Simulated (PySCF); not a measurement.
# B3LYP/def2-TZVP (core potential) run of ICl (iodine monochloride)

Aim: the vertical ionisation energy of ICl (iodine monochloride) at B3LYP/def2-TZVP (core potential), from 2 runs. Input form: a Python script.

The results are computed with PySCF 2.14.0.

3 further runs of the same task are left out: 3 set aside as unsound or not needed.

**1. The molecule**

The species is ICl (2 atoms), meant as a singlet with charge 0. As SMILES, `ClI`. Geometry: relaxed at PBE0-D4/def2-TZVP.

Bond lengths: Cl1–I2 2.312 Å.

**2. A single-point energy at B3LYP/def2-TZVP (core potential)**

calc.py

```python
from pyscf import gto, dft

mol = gto.M(
    atom='Cl -0.000000 0.000000 -0.002580; I 0.000000 -0.000000 2.309100',
    max_memory=1860,
    ecp={'I': 'def2-svp'},
    verbose=3,
    spin=0,
    basis='def2-tzvp',
)

ks = dft.RKS(mol, xc='b3lyp')
ks.conv_tol = 1e-10
ks.grids.level = 5
ks.kernel()
if not ks.converged:
    ks = ks.newton().run(ks.mo_coeff, ks.mo_occ)

energy = ks.e_tot
print('E(%s) = %.9f' % ('B3LYP', energy))
```

The run is started by

```sh
$ OMP_NUM_THREADS=1 python calc.py
```

Log:

```text
converged SCF energy = -758.027981881339
E(B3LYP) = -758.027981881
```

Run time: 7.5 s. Hardware: 1 thread of Arm Neoverse V2, shared host; peak memory 0.4 GiB.

**3. The doublet cation at the same level**

calc.py

```python
from pyscf import gto, dft

mol = gto.M(
    atom='''
Cl       0.000000       0.000000      -0.002580
I        0.000000       0.000000       2.309100
''',
    verbose=3,
    max_memory=1860,
    charge=1,
    basis='def2-tzvp',
    ecp={'I': 'def2-svp'},
    spin=1,
)

mf = dft.UKS(mol)
mf.xc = 'b3lyp'
mf.grids.level = 5
mf.conv_tol = 1e-10
mf.kernel()
if not mf.converged:
    mf = mf.newton().run(mf.mo_coeff, mf.mo_occ)

etot = mf.e_tot
print(f'total energy: {etot:.8f} hartree')
```

The run is started by

```sh
$ OMP_NUM_THREADS=1 python calc.py
```

Log:

```text
WARN: HOMO -0.702433259907411 >= LUMO -0.702433259907417

converged SCF energy = -757.653980425844  <S^2> = 0.75292329  2S+1 = 2.0029212
total energy: -757.65398043 hartree
```

It took 14 s on 1 thread of Arm Neoverse V2, shared host; peak memory 0.42 GiB.

**4. What came out**

Level: B3LYP/def2-TZVP (core potential).

```
                                          quantity          value
                         singlet ICl: total energy  -758.02798 Eh
                        singlet ICl: dipole moment         1.14 D
                          singlet ICl: HOMO energy       -7.54 eV
                          singlet ICl: LUMO energy       -3.64 eV
                        singlet ICl: HOMO–LUMO gap        3.90 eV
                      doublet cation: total energy  -757.65398 Eh
doublet cation: HOMO energy (highest over α and β)      -14.43 eV
 doublet cation: LUMO energy (lowest over α and β)      -12.84 eV
                              doublet cation: ⟨S²⟩          0.753
vertical ionisation energy (to the doublet cation)      10.177 eV
```

**Reading.** The vertical ionisation energy comes to 10.18 eV (235 kcal/mol). −ε(HOMO) before ionisation, 7.54 eV, is 2.64 eV below this ionisation energy.
